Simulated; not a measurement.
# Na3C2: a trial structure relaxed

Where does Na3C2 go from the start given, anti-tetradymite type (R-3m, No. 166)?

Method: DFT PBE, scalar-relativistic, plane waves, PAW.

2 further runs of the same task are left out: 2 set aside as unsound or not needed.

## (1) The starting structure

Symmetry: R-3m, No. 166, trigonal system. Conventional cell: a = 3.393 Å, b = 3.393 Å, c = 23.590 Å, α = 90.00°, β = 90.00°, γ = 120.00°. Around Na (site symmetry -3m) lie 6 C at 2.51 Å. Around Na (site symmetry 3m) lie 3 C at 2.38 Å. C (site symmetry 3m) is surrounded by 6 Na at 2.38 to 2.51 Å.

As a file:

```
Na C
1.0
     1.69632    0.97937    7.86329
    -1.69632    0.97937    7.86329
     0.00000   -1.95874    7.86329
Na C
3 2
Direct
  0.00000 0.00000 0.00000
  0.20950 0.20950 0.20950
  0.79050 0.79050 0.79050
  0.40000 0.40000 0.40000
  0.60000 0.60000 0.60000
```

## (2) A first look at the start

The input, input.yaml:

```yaml
crystal:
  lattice:
    - [1.6963165097, 0.9793687935, 7.8632874885]
    - [-1.6963165097, 0.9793687935, 7.8632874885]
    - [0.0, -1.958737587, 7.8632874885]
  atoms:
    - { symbol: Na, position: [0.0, 0.0, 0.0] }
    - { symbol: Na, position: [0.2095, 0.2095, 0.2095] }
    - { symbol: Na, position: [0.7905, 0.7905, 0.7905] }
    - { symbol: C, position: [0.4, 0.4, 0.4] }
    - { symbol: C, position: [0.6, 0.6, 0.6] }
basis:
  ecutwfc: 420
kpoints:
  mp_grid: { grid: [6, 6, 6] }
hamiltonian:
  xc: pbe
scf:
  occupations: { method: gaussian, width: 0.1 }
  lower_state_search: "off"
output:
  forces: true
  stress: true
  eigenvalues: true
```

On the command line:

```console
$ dft run input.yaml --threads 1 --pin off --max-ram 2560MiB --backend cpu --events-out ev --progress --plain --runs-dir out
```

Output, cut to the lines that bear on the results:

```text
Warning: RAYON_NUM_THREADS=1 ignored (pool sized by the plan → 1); use --threads N
[...]
Pseudopotentials: kind: paw
Pseudopotential: Na, paw, valence charge 9, recommended cutoff 420 eV (normal), Na.paw
Pseudopotential: C, paw, valence charge 4, recommended cutoff 420 eV (normal), C.paw
Functional definition: PBE
[...]
Crystal: 5 atoms, lattice volume = 78.381 Å³
Basis set: ecut = 420 eV, 1539 PW (Γ), FFT grids on a1−a3, a2−a3, a3, exchange–correlation on 48×48×120 points (8 copies of the dense FFT grid, shifted against one another)
Bands: 23, of which v1, the nominal top of the filled ones, is band 18 counted from 1 (17 counted from 0)
Symmetry: 12 space group operations
Space group: R-3m (ITA 166), of the structure as read, at distance tolerance 4.3e-5 Å
k-points: 32 of 216
[...]
SCF iter   1: F=—  HF=-4951.113769 eV  |F-HF|=—  |Δ(HF+E_count)|=         —  Δρ=4.06e-3  dr2=1.53e-2  ethr=1.77e-3  ⟨swp⟩=5.6  Hψ=3001  notcnv=0
[...]
SCF iter   8: F=-4951.109265 eV  HF=-4951.109265 eV  |F-HF|=1.52e-8  |Δ(HF+E_count)|=   1.02e-8  Δρ=7.34e-6  dr2=2.37e-8  ethr=2.86e-10  ⟨swp⟩=6.9  Hψ=2912  notcnv=0
[...]
SCF converged after 8 iterations
Free energy (F): -4951.109265 eV
[...]
E sigma→0 (E₀):  -4951.096419 eV
Entropy (-TS):   -0.025693 eV (-5.139 meV/atom)
Fermi energy:    4.134798 eV
[...]
--- Forces (eV/Å), atoms counted from 1 ---
  atom   1  Na     0.00000000     0.00000000    -0.00000000
  atom   2  Na     0.00000000    -0.00000000     0.27192033
  atom   3  Na    -0.00000000     0.00000000    -0.27192033
  atom   4  C      0.00000000    -0.00000000     0.19658170
  atom   5  C     -0.00000000     0.00000000    -0.19658170
[...]
--- Stress (GPa, compression-positive) ---
        5.890295      -0.000000       0.000000
       -0.000000       5.890295      -0.000000
        0.000000      -0.000000       7.043978
  P = ⅓ Tr σ = 6.2749 GPa (62.749 kbar)
--- Band table (eV; the first three rows and the last of 32) ---
  k-point 0: bands = ["-47.5336", "-47.4952", "-45.8879", "-19.5852", "-19.4284", "-19.4284", "-19.4062", "-19.3683", "-19.3683", "-17.8497", "-17.7859", "-17.7859", "-5.5274", "-4.9390", "1.2403", "3.9405", "5.3367", "5.3367", "5.4559", "5.4855", "5.4855", "11.6184", "12.2720"]
[...]
```

Run time: 2.7 s. Hardware: 1 thread of Arm Neoverse V2, shared host; peak memory 0.33 GiB.

The probe gives pressure 6.3 GPa, largest force 0.27 eV/Å, gap on this mesh none (metal). With stress or forces this large, a rough relaxation on a coarse mesh goes ahead of the careful one.

## (3) Rough relaxation on the coarse mesh

input.yaml, as its differences from that of step 2:

```diff
@@ -9,4 +9,4 @@
     - { symbol: Na, position: [0.7905, 0.7905, 0.7905] }
-    - { symbol: C, position: [0.4, 0.4, 0.4] }
-    - { symbol: C, position: [0.6, 0.6, 0.6] }
+    - { symbol: C, position: [0.4, 0.4, 0.4], spin: 0.79 }
+    - { symbol: C, position: [0.6, 0.6, 0.6], spin: 0.79 }
 basis:
@@ -24 +24,9 @@
   eigenvalues: true
+  populations: true
+magnetization:
+  spin_polarized: true
+relax:
+  adjacent_minimum: "off"
+  f_tol: 0.04
+  max_steps: 70
+  cell: { stress_tol: 0.4 }
```

On the command line:

```console
$ dft run input.yaml --threads 1 --pin off --max-ram 2560MiB --backend cpu --events-out ev --progress --plain --runs-dir out
```

Output:

```text
Warning: RAYON_NUM_THREADS=1 ignored (pool sized by the plan → 1); use --threads N
basis.fft_grid_basis auto: the FFT boxes are laid along the combinations [[1, 0, -1], [0, 1, -1], [0, 0, 1]] of the cell's own vectors, 3.393, 3.393 and 8.104 Å long. The dense box has 24×24×60 points. Along the cell's own vectors, as sized, it would have 60×60×60, 6.25 times as many. Of the 12 symmetry operations that the crystal satisfies within crystal.symmetry.tolerance (time reversal apart; of a slab, those that keep its plane) the dense box along the cell's own vectors carries 12, and the one as laid loses 8 of those. basis.fft_grid_basis: typed keeps the cell's own vectors: state it where this run's energies or levels are differenced outside the engine with another run's, or held beside a run that keeps those vectors.
Engine: dft, aarch64-unknown-linux-gnu
Pseudopotentials: kind: paw
Pseudopotential: Na, paw, valence charge 9, recommended cutoff 420 eV (normal), Na.paw
Pseudopotential: C, paw, valence charge 4, recommended cutoff 420 eV (normal), C.paw
Functional definition: PBE
  parameter kappa = 0.804
  parameter beta = 0.06672455060314922
  exchange = pbe_x(kappa = kappa, mu = beta*pi^2/3)
  correlation = pbe_c(beta = beta)
Crystal: 5 atoms, lattice volume = 78.381 Å³
Basis set: ecut = 420 eV, 1539 PW (Γ), FFT grids on a1−a3, a2−a3, a3, exchange–correlation on 48×48×120 points (8 copies of the dense FFT grid, shifted against one another)
Bands: 24, of which v1, the nominal top of the filled ones, is band 18 counted from 1 (17 counted from 0)
Symmetry: 12 space group operations
Space group: R-3m (ITA 166), of the structure as read, at distance tolerance 4.3e-5 Å
Magnetic group: BNS 166.97 (UNI 1327), of the structure as read, at distance tolerance 4.3e-5 Å
k-points: 32 of 216
Non-local potential: Na, projectors of the file, l = 0: 3, l = 1: 2, l = 2: 1
Non-local potential: C, projectors of the file, l = 0: 2, l = 1: 2, l = 2: 1
PAW form: soft (Blöchl's): semilocal exchange-correlation on the pseudo side does not see the compensation charge
PAW one-centre angular grid: Na, 110 points (default); XC on 64 Gauss nodes
PAW one-centre angular grid: C, 110 points (default); XC on 64 Gauss nodes
Initial density: superposition of atomic densities (chi_scale 0.1, normalization cell, long waves kept (reshape's long-wave potential 0.50 eV rms))
Starting moments: Σ|m| = 1.58 μB on 2 of 5 sites
Initial wavefunctions: pseudopotential atomic-orbital guess
Functional: x = pbe(κ = 0.804, μ = 0.2195149727645171), c = pbe(β = 0.06672455060314922)
SCF iter   1: F=—  HF=-4951.514547 eV  |F-HF|=—  |Δ(HF+E_count)|=         —  Δρ=2.28e-2 (↑2.28e-2 ↓1.74e-2)  dr2=1.42e0  dr2_m=2.41e-2  M=1.487 μB ∫|m|=1.552 μB  β_m=0.30  ethr=3.10e-3  ⟨swp⟩=5.5  Hψ=6121  notcnv=0
preconditioner: auto → Kerker (q_TF=auto, 2.385 Å⁻¹)  [metal: Δε(μ)=0.015 eV  Ē_g=7.742 eV  σ=0.100 eV  W_gap=0.08  n_scr=16 (ndim 8)  ℏωp=13.9 eV  f_vac=0.000  D(μ)=3.90/eV (n_scr^D=36)]
spin=Collinear: Kerker preconditioning applied to the charge; magnetization (m = ρ↑ − ρ↓) channel mixes plain (no charge-response kernel on spin).
SCF iter   2: F=—  HF=-4951.337082 eV  |F-HF|=—  |Δ(HF+E_count)|=   1.77e-1  Δρ=1.58e-2 (↑1.58e-2 ↓1.11e-2)  dr2=7.33e-1  dr2_m=1.71e-2  M=1.526 μB ∫|m|=1.594 μB  β_m=0.30  ethr=3.10e-3  ⟨swp⟩=1.1  Hψ=2057  notcnv=0  defer=2
SCF iter   3: F=—  HF=-4951.213170 eV  |F-HF|=—  |Δ(HF+E_count)|=   1.24e-1  Δρ=7.87e-3 (↑7.87e-3 ↓4.87e-3)  dr2=9.47e-2  dr2_m=1.80e-2  M=1.677 μB ∫|m|=1.728 μB  β_m=1.00  ethr=2.09e-3  ⟨swp⟩=3.0  Hψ=2827  notcnv=0  defer=20
SCF iter   4: F=—  HF=-4951.218592 eV  |F-HF|=—  |Δ(HF+E_count)|=   5.42e-3  Δρ=3.39e-3 (↑2.96e-3 ↓3.39e-3)  dr2=2.26e-2  dr2_m=5.01e-3  M=1.798 μB ∫|m|=1.859 μB  β_m=1.00  ethr=2.71e-4  ⟨swp⟩=3.0  Hψ=3025  notcnv=0  defer=106
SCF iter   5: F=—  HF=-4951.226710 eV  |F-HF|=—  |Δ(HF+E_count)|=   8.12e-3  Δρ=2.77e-3 (↑2.29e-3 ↓2.77e-3)  dr2=1.32e-2  dr2_m=1.71e-3  M=1.885 μB ∫|m|=1.952 μB  β_m=1.00  ethr=6.46e-5  ⟨swp⟩=2.0  Hψ=1774  notcnv=0  defer=109
SCF iter   6: F=—  HF=-4951.228477 eV  |F-HF|=—  |Δ(HF+E_count)|=   1.77e-3  Δρ=1.92e-3 (↑1.92e-3 ↓1.76e-3)  dr2=7.72e-3  dr2_m=1.14e-4  M=1.887 μB ∫|m|=1.966 μB  β_m=1.00  ethr=3.76e-5  ⟨swp⟩=2.0  Hψ=2692  notcnv=0  defer=106
SCF iter   7: F=—  HF=-4951.229299 eV  |F-HF|=—  |Δ(HF+E_count)|=   8.22e-4  Δρ=9.40e-4 (↑9.23e-4 ↓9.40e-4)  dr2=2.05e-3  dr2_m=3.56e-4  M=1.930 μB ∫|m|=2.007 μB  β_m=1.00  ethr=2.21e-5  ⟨swp⟩=2.5  Hψ=2247  notcnv=0  defer=106
SCF iter   8: F=—  HF=-4951.229609 eV  |F-HF|=—  |Δ(HF+E_count)|=   3.10e-4  Δρ=5.00e-4 (↑5.00e-4 ↓3.65e-4)  dr2=2.79e-4  dr2_m=8.08e-5  M=1.946 μB ∫|m|=2.026 μB  β_m=1.00  ethr=5.86e-6  ⟨swp⟩=2.7  Hψ=2242  notcnv=0  defer=104
SCF iter   9: F=—  HF=-4951.230376 eV  |F-HF|=—  |Δ(HF+E_count)|=   7.67e-4  Δρ=6.22e-4 (↑6.22e-4 ↓3.63e-4)  dr2=5.47e-4  dr2_m=6.65e-5  M=1.962 μB ∫|m|=2.043 μB  β_m=0.30  ethr=7.98e-7  ⟨swp⟩=2.0  Hψ=1685  notcnv=0  defer=101
Mixer restart at iter 9: flushing history
spin-set hold released at iteration 9 (site moments contracting): the magnetisation degrees of freedom join the quasi-Newton model from the next iteration; the mixer history was flushed
SCF iter  10: F=—  HF=-4951.230684 eV  |F-HF|=—  |Δ(HF+E_count)|=   3.09e-4  Δρ=4.79e-4 (↑4.79e-4 ↓2.89e-4)  dr2=3.23e-4  dr2_m=4.63e-5  M=1.965 μB ∫|m|=2.046 μB  β_m=0.65  ethr=7.98e-7  ⟨swp⟩=1.4  Hψ=1492  notcnv=0  defer=101
SCF iter  11: F=—  HF=-4951.231013 eV  |F-HF|=—  |Δ(HF+E_count)|=   3.28e-4  Δρ=1.19e-4 (↑1.18e-4 ↓1.19e-4)  dr2=2.76e-5  dr2_m=7.16e-6  M=1.974 μB ∫|m|=2.057 μB  β_m=0.82  ethr=7.98e-7  ⟨swp⟩=2.0  Hψ=1644  notcnv=0  defer=101
SCF iter  12: F=—  HF=-4951.231007 eV  |F-HF|=—  |Δ(HF+E_count)|=   6.02e-6  Δρ=5.24e-5 (↑5.24e-5 ↓4.70e-5)  dr2=4.46e-6  dr2_m=1.30e-6  M=1.979 μB ∫|m|=2.063 μB  β_m=0.91  ethr=7.88e-8  ⟨swp⟩=2.0  Hψ=1762  notcnv=0  defer=101
SCF iter  13: F=—  HF=-4951.231008 eV  |F-HF|=—  |Δ(HF+E_count)|=   1.72e-6  Δρ=1.09e-5 (↑8.36e-6 ↓1.09e-5)  dr2=2.82e-7  dr2_m=2.32e-8  M=1.982 μB ∫|m|=2.066 μB  β_m=0.95  ethr=1.28e-8  ⟨swp⟩=2.5  Hψ=2384  notcnv=0  defer=101
SCF iter  14: F=-4951.231008 eV  HF=-4951.231008 eV  |F-HF|=4.32e-9  |Δ(HF+E_count)|=   9.62e-9  Δρ=2.62e-6 (↑2.53e-6 ↓2.62e-6)  dr2=3.18e-8  dr2_m=6.43e-10  M=1.982 μB ∫|m|=2.066 μB  ethr=2.86e-10  ⟨swp⟩=7.7  Hψ=5453  notcnv=0
SCF 1 converged in 14 iterations: F = -4951.231008 eV  dr2 = 3.18e-8
relax step   1: F+E_penalty+E_count = -4951.23100833 eV  Δ(F+E_penalty+E_count) = +0.000e0 eV  max|allowed force component| = 4.104e-1 eV/Å  Δτ_max = 0.0000 Å  P = +6.993 GPa  Ω = 78.381 Å³  (14 SCF iters, dr2 threshold 1.00e-7 eV, accepted)
[... from here on, the SCF cycles and remarks between the steps are left out ...]
relax step   2: F+E_penalty+E_count = -4951.58738669 eV  Δ(F+E_penalty+E_count) = -3.564e-1 eV  max|allowed force component| = 3.555e-1 eV/Å  Δτ_max = 0.0725 Å  P = +2.702 GPa  Ω = 88.477 Å³  energy of the carried Pulay correction = -7.421e-3 eV  (10 SCF iters, dr2 threshold 5.00e-7 eV, accepted)
relax step   3: F+E_penalty+E_count = -4951.80256260 eV  Δ(F+E_penalty+E_count) = -2.152e-1 eV  max|allowed force component| = 9.497e-2 eV/Å  Δτ_max = 0.1903 Å  P = +1.555 GPa  Ω = 98.111 Å³  energy of the carried Pulay correction = -1.372e-2 eV  (13 SCF iters, dr2 threshold 5.00e-7 eV, accepted)
relax step   4: F+E_penalty+E_count = -4951.91141107 eV  Δ(F+E_penalty+E_count) = -1.088e-1 eV  max|allowed force component| = 1.243e-1 eV/Å  Δτ_max = 0.0776 Å  P = +0.220 GPa  Ω = 105.322 Å³  energy of the carried Pulay correction = -1.800e-2 eV  (9 SCF iters, dr2 threshold 5.00e-7 eV, accepted)
relax step   5: F+E_penalty+E_count = -4951.90496582 eV  Δ(F+E_penalty+E_count) = +6.445e-3 eV  max|allowed force component| = 6.129e-2 eV/Å  Δτ_max = 0.0994 Å  P = -1.202 GPa  Ω = 109.276 Å³  energy of the carried Pulay correction = -2.022e-2 eV  (8 SCF iters, dr2 threshold 5.00e-7 eV, rejected (line search))
relax step   6: F+E_penalty+E_count = -4951.92442936 eV  Δ(F+E_penalty+E_count) = -1.302e-2 eV  max|allowed force component| = 1.377e-2 eV/Å  Δτ_max = 0.0513 Å  P = -0.047 GPa  Ω = 106.204 Å³  energy of the carried Pulay correction = -1.851e-2 eV  (9 SCF iters, accepted)
relax step   7: F+E_penalty+E_count = -4952.03883939 eV  Δ(F+E_penalty+E_count) = -1.144e-1 eV  max|allowed force component| = 1.420e-2 eV/Å  Δτ_max = 0.0000 Å  P = +1.228 GPa  Ω = 106.204 Å³  stress off target by 1.69e0 GPa  SCF on the basis re-selected at this cell (its energy is not comparable with the rows above)  (9 SCF iters)
relax step   8: F+E_penalty+E_count = -4952.06604959 eV  Δ(F+E_penalty+E_count) = -2.721e-2 eV  max|allowed force component| = 2.587e-2 eV/Å  Δτ_max = 0.0239 Å  P = +0.457 GPa  Ω = 109.166 Å³  energy of the carried Pulay correction = -1.984e-3 eV  (7 SCF iters, dr2 threshold 5.00e-7 eV, accepted)
relax step   9: F+E_penalty+E_count = -4952.06943031 eV  Δ(F+E_penalty+E_count) = -3.381e-3 eV  max|allowed force component| = 8.995e-3 eV/Å  Δτ_max = 0.0246 Å  P = -0.084 GPa  Ω = 111.896 Å³  energy of the carried Pulay correction = -4.170e-3 eV  (7 SCF iters, dr2 threshold 5.00e-7 eV, accepted)
relax step  10: F+E_penalty+E_count = -4952.07449998 eV  Δ(F+E_penalty+E_count) = -5.070e-3 eV  max|allowed force component| = 8.988e-3 eV/Å  Δτ_max = 0.0000 Å  P = -0.076 GPa  Ω = 111.896 Å³  stress off target by 7.74e-2 GPa  SCF on the basis re-selected at this cell (its energy is not comparable with the rows above)  (8 SCF iters)
basis re-selected at this cell: Δ(F+E_penalty+E_count) = -5.070e-3 eV, ΔP = +0.008 GPa vs the last step (what re-selecting the basis moved, of the pressure what is left beyond the Pulay correction that the steps carried, after the strain that the cell walked since its last selection, with what the two solves' SCF thresholds leave and, on support functions, any second-order correction that the steps lacked; it is no measure of the basis error at this ecutwfc). The dense FFT grid was sized anew with the basis: this SCF ran on 30×30×60 points, the steps before it on 27×27×60, so part of this shift can come from that change (see relax.cell in the input reference). This SCF's stress stands 7.74e-2 GPa from its target on what of the cell is left free (relax.cell.stress_tol is 4.00e-1 GPa) and its largest allowed force component is 8.99e-3 eV/Å (relax.f_tol is 4.00e-2 eV/Å): within both
SCF converged after 8 iterations
Magnetization: 5.0000 μB (20.0000 up, 15.0000 down)
Absolute magnetization: 5.0871 μB (∫|ρ↑−ρ↓|, with the PAW one-centre terms)
Spin contamination: 0.0645 ħ² per cell (⟨S²⟩ above its minimum at these occupations)
Per-site moments (μB) at R_I (Å): [(0.07161447293416597, 1.1682509684845428), (0.045306506033360464, 1.036898546026813), (0.045306506033360096, 1.0368985460268143), (1.6997588410838915, 1.0368985460268143), (1.6997588410838897, 1.036898546026813)]
Free energy (F): -4952.074500 eV
Harris-Foulkes:  -4952.074500 eV  (|F-HF|=8.49e-10)
Internal energy: -4952.063763 eV  (E = F + TS)
E sigma→0 (E₀):  -4952.069132 eV
Entropy (-TS):   -0.010737 eV (-2.147 meV/atom)
Fermi energy:    1.919520 eV
--- Per-component energies (eV) ---
  E_band       = -702.004631
  E_kinetic    = 524.489193
  E_local      = -4394.485671  (includes V_loc(G=0)·N_el)
  E_nonlocal   = 401.779877
  E_hartree    = 1579.638898
  E_xc         = -208.519815
  E_vxc        = -263.063203  (∫ρ·V_xc dr)
  E_paw        = -985.551368  (= ΣΔE_a)
  E_vpaw       = -130.002480  (= ΣTr[D̂ρ^β])
  E_aug_tail   = -0.000063  (compensation charges beyond the density's cutoff)
  E_ewald      = -1869.414814
  E_smearing   = -0.010737  (= −TS)
  E_closure    = 0.000000  (closes the sum)
  Σ components = -4952.074500   (vs F -4952.074500, Δ=0.00e0)
--- Forces (eV/Å), atoms counted from 1 ---
  atom   1  Na     0.00000000     0.00000000     0.00000000
  atom   2  Na     0.00000000    -0.00000000     0.00717124
  atom   3  Na     0.00000000     0.00000000    -0.00717124
  atom   4  C     -0.00000000     0.00000000     0.00898788
  atom   5  C      0.00000000    -0.00000000    -0.00898788
  max |Σ_I F_I| component: 7.89e-31 eV/Å
--- Stress (GPa, compression-positive) ---
       -0.077365      -0.000000      -0.000000
       -0.000000      -0.077365       0.000000
       -0.000000       0.000000      -0.074024
  P = ⅓ Tr σ = -0.0763 GPa (-0.763 kbar)
--- Band table (eV; the first three rows and the last of 64) ---
  k-point 0 ↑: bands = ["-49.6728", "-49.6716", "-49.5427", "-21.6420", "-21.6287", "-21.5777", "-21.5777", "-21.5742", "-21.5742", "-21.4688", "-21.4505", "-21.4505", "-7.7057", "-7.2933", "-0.3615", "1.5198", "1.5198", "1.5359", "1.6615", "1.6615", "3.3162", "6.7519", "7.1564", "10.4436"]
  k-point 1 ↑: bands = ["-49.6726", "-49.6716", "-49.5427", "-21.6410", "-21.6287", "-21.5824", "-21.5790", "-21.5785", "-21.5751", "-21.4683", "-21.4534", "-21.4511", "-7.5875", "-7.2256", "-0.1575", "0.9084", "1.0969", "1.4280", "1.5958", "1.6310", "3.8818", "7.2128", "7.4671", "9.2840"]
  k-point 2 ↑: bands = ["-49.6722", "-49.6715", "-49.5425", "-21.6377", "-21.6296", "-21.5923", "-21.5867", "-21.5814", "-21.5770", "-21.4674", "-21.4590", "-21.4523", "-7.3217", "-7.0935", "-0.0108", "0.1669", "0.6145", "1.2621", "1.4649", "1.6007", "4.6423", "6.9073", "7.8110", "8.8240"]
  k-point 31 ↓: bands = ["-49.6406", "-49.6395", "-49.5093", "-21.6259", "-21.6048", "-21.5396", "-21.5396", "-21.5350", "-21.5350", "-21.4389", "-21.4190", "-21.4190", "-5.0877", "-4.7271", "1.7067", "2.2962", "4.0966", "4.0966", "4.3438", "4.3438", "5.7701", "6.8912", "8.4886", "11.1329"]
--- Relaxed structure (8 steps of the walk, 7 accepted, 2 SCFs on fresh bases) ---
  F+E_penalty+E_count = -4952.07449998 eV   max|allowed force component| = 8.988e-3 eV/Å   (the final SCF, on the basis selected at the relaxed cell)
  cell:  # Å, volume = 111.8960 Å³
    - [2.0335038191595247, 1.1740439773898839, 7.811491756128133]
    - [-2.0335038191595247, 1.1740439773898839, 7.811491756128133]
    - [1.9373701473462997e-16, -2.3480879547797677, 7.811491756128133]
  atoms:
    - { symbol: Na, position: [-3.5297673722626898e-19, -3.529767372262705e-19, -3.529767372262693e-19] }
    - { symbol: Na, position: [0.2274733146381615, 0.22747331463816142, 0.2274733146381615] }
    - { symbol: Na, position: [0.7725266853618389, 0.7725266853618387, 0.7725266853618388] }
    - { symbol: C, position: [0.4009038387695764, 0.4009038387695763, 0.40090383876957636] }
    - { symbol: C, position: [0.5990961612304238, 0.5990961612304235, 0.5990961612304236] }
--- Löwdin populations: 5 sites ---
  site symbol       q [e]    m [muB]
     0     Na      8.3549     0.0194
     1     Na      8.4167    -0.0371
     2     Na      8.4167    -0.0371
     3      C      4.8477     2.5010
     4      C      4.8477     2.5010
  spilling = 0.003321 (of n_electrons = 35.000000)
```

Run time: 72 s. Hardware: 1 thread of Arm Neoverse V2, shared host; peak memory 0.43 GiB.

Relaxation path:

| step | E - E(step 1) (eV/cell) | largest force component (eV/Å) | pressure (GPa) | volume (Å³) |
| --- | --- | --- | --- | --- |
| 1 | 0.0000 | 0.4104 | 6.99 | 78.38 |
| 2 | -0.3564 | 0.3555 | 2.70 | 88.48 |
| 3 | -0.5716 | 0.0950 | 1.55 | 98.11 |
| 4 | -0.6804 | 0.1243 | 0.22 | 105.32 |
| 5 | -0.6740 | 0.0613 | -1.20 | 109.28 |
| 6 | -0.6934 | 0.0138 | -0.05 | 106.20 |
| 7 | -0.8078 | 0.0142 | 1.23 | 106.20 |
| 8 | -0.8350 | 0.0259 | 0.46 | 109.17 |
| 9 | -0.8384 | 0.0090 | -0.08 | 111.90 |
| 10 | -0.8435 | 0.0090 | -0.08 | 111.90 |

Step 1 is the start. Steps 7, 10 each repeat the geometry before them on a plane-wave basis chosen anew, so the energy can jump there without any move. Step 5 was tried and not accepted.

Lengths and angles in the start's conventional setting:

|  | before | after | change |
| --- | --- | --- | --- |
| a (Å) | 3.393 | 4.067 | +19.9 % |
| b (Å) | 3.393 | 4.067 | +19.9 % |
| c (Å) | 23.590 | 23.434 | -0.7 % |
| volume (Å³/atom) | 15.68 | 22.38 | +42.8 % |
| shortest distance (Å) | 2.378 | 2.514 | +5.7 % |
| space group (0.01 Å) | R-3m | R-3m | same |

The run keeps the 12 symmetry operations of the start, so it could not have lowered the symmetry.

By site:

```csv
atom,moment in the atom's sphere (μB),Löwdin electrons
Na1,0.07,8.36
Na2,0.05,8.42
Na3,0.05,8.42
C4,1.70,4.85
C5,1.70,4.85
```

[end of part 1 of 2]
